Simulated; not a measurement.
One input on several machines: CCSD(T), C8H6S2, SMILES c1csc(c1)c1cccs1

All times were clocked for whole runs of the program, start-up included, one run at a time with no other job on the machine: an Arm Neoverse N1 node (56 of its 64 cores, memory capped at 64 GiB); a node with four NVIDIA GB300 Max-Q cards and 144 Grace (Neoverse V2) cores; a node with four NVIDIA GB200 cards and 144 Grace (Neoverse V2) cores; a node with eight NVIDIA H100 80GB cards and 96 AMD EPYC 7R13 cores; an Intel Xeon 6975P-C node (Granite Rapids, 96 cores, 192 hardware threads, 360 GiB). Times and memory are rounded to two significant figures, and ratios are formed from the unrounded values. A row is a single run, so small differences between rows aren't established. System services beside the runs took up to 4 cores (rounded up). Runs with a thread on every core shared the cores with them. Precision is the program's default, which works at lower precision where that pays. Card memory is the largest of readings taken every 0.4 s, so short peaks can be missed, and it isn't given for runs under about 3 s. It shows what a run took, which needn't be the least that it can run in: the program holds more work at once where threads and free memory allow. The program fits or factors the two-electron integrals of a Gaussian basis by default.

Commands are shown without the flags for output files and display.

| Quantity | Value |
| --- | --- |
| atoms | 16 |
| electrons | 86 |
| basis | aug-cc-pvdz |
| basis functions | 292 |

The input file:

```yaml
crystal:
  periodic: [false, false, false]
  atoms:
    - { symbol: C, position_ang: [-2.8800, -0.5900, 0.5200] }
    - { symbol: C, position_ang: [-3.1900, 0.6900, 0.1300] }
    - { symbol: S, position_ang: [-1.8000, 1.5800, -0.3200] }
    # ... 12 more atoms, left out here ...
    - { symbol: H, position_ang: [3.9300, 1.5200, -0.9600] }
basis:
  gaussian: { orbitals: aug-cc-pvdz }
correlation: { method: ccsd_t }
```

| machine share | command | wall time | stage clocks | of them integrals and mean field | outside them | CPU time | SCF iterations | threads | host memory (GiB) | fullest card (GiB) | from the log |
| --- | --- | --- | --- | --- | --- | --- | --- | --- | --- | --- | --- |
| 1 × GB200 | dft run input.yaml --backend cuda --devices 1 | 5.2 s | 4.4 s | 2.4 s | 0.80 s | 3.2 min | 26 | 144 | 1.2 | 24 | restricted state unstable |
| 1 × GB300 | dft run input.yaml --backend cuda --devices 1 | 7.1 s | 6.2 s | 3.7 s | 0.87 s | 3.4 min | 26 | 144 | 1.4 | 25 | restricted state unstable |
| 1 × H100 | dft run input.yaml --backend cuda --devices 1 | 5.2 s | 4.0 s | 1.3 s | 1.2 s | 62 s | 26 | 96 | 1.3 | 24 | restricted state unstable |
| 96 threads, EPYC 7R13 | dft run input.yaml --backend cpu | 45 s | 44 s | 6.0 s | 1.3 s | 64 min | 26 | 96 | 12 |  | restricted state unstable |
| 96 threads, Xeon 6975P-C | dft run input.yaml --backend cpu | 18 s | 16 s | 2.8 s | 1.3 s | 24 min | 26 | 96 | 13 |  | restricted state unstable; workers unbound |

The stage clocks are the program's own, summed: integrals and mean field (with any wait for a card to open) and correlated steps. Outside them lie the rest of start-up, exit and work without a clock of its own.

SCF iterations count the mean-field evaluations that the program logged over all starts and steps, those after a first convergence included. Correlated methods freeze the cores.

«restricted state unstable»: the stability test found that unrestricted orbitals would lower the mean field; the run kept the restricted one. A row without this remark may not have been tested. «workers unbound»: the program didn't bind its workers to cores in this run.

Among these rows the slowest by wall time (96 threads, EPYC 7R13) takes 8.6 times as long as the fastest (1 × H100, with 1 × GB200 within 5 %). Up to 23 % of a wall time lies outside the stage clocks (1 × H100), so the wall times show the speed at the clocked work only in part. On the stage clocks alone the slowest (96 threads, EPYC 7R13) takes 11 times as long as the fastest (1 × H100). In 2 of these rows the integrals and the mean field take more than half of the clocked time, so the order isn't that of the correlated steps alone.

The gap between 1 × GB300 and 1 × H100 wasn't traced; the GB300's low double-precision throughput is a possible cause.

Problem. How long does the same input take on 56 threads, Neoverse N1 (taskset -c 8-63 dft run input.yaml --backend cpu --max-ram 64GiB)?

Solution. 110 s, in 26 SCF iterations, 2.4 times the time on 96 threads, EPYC 7R13; peak host memory 12 GiB. Integrals and mean field take 4.1 s, the correlated steps 100 s, of them CCSD cycles 24 s and (T) 73 s (against 38 s). Its log tells: restricted state unstable.
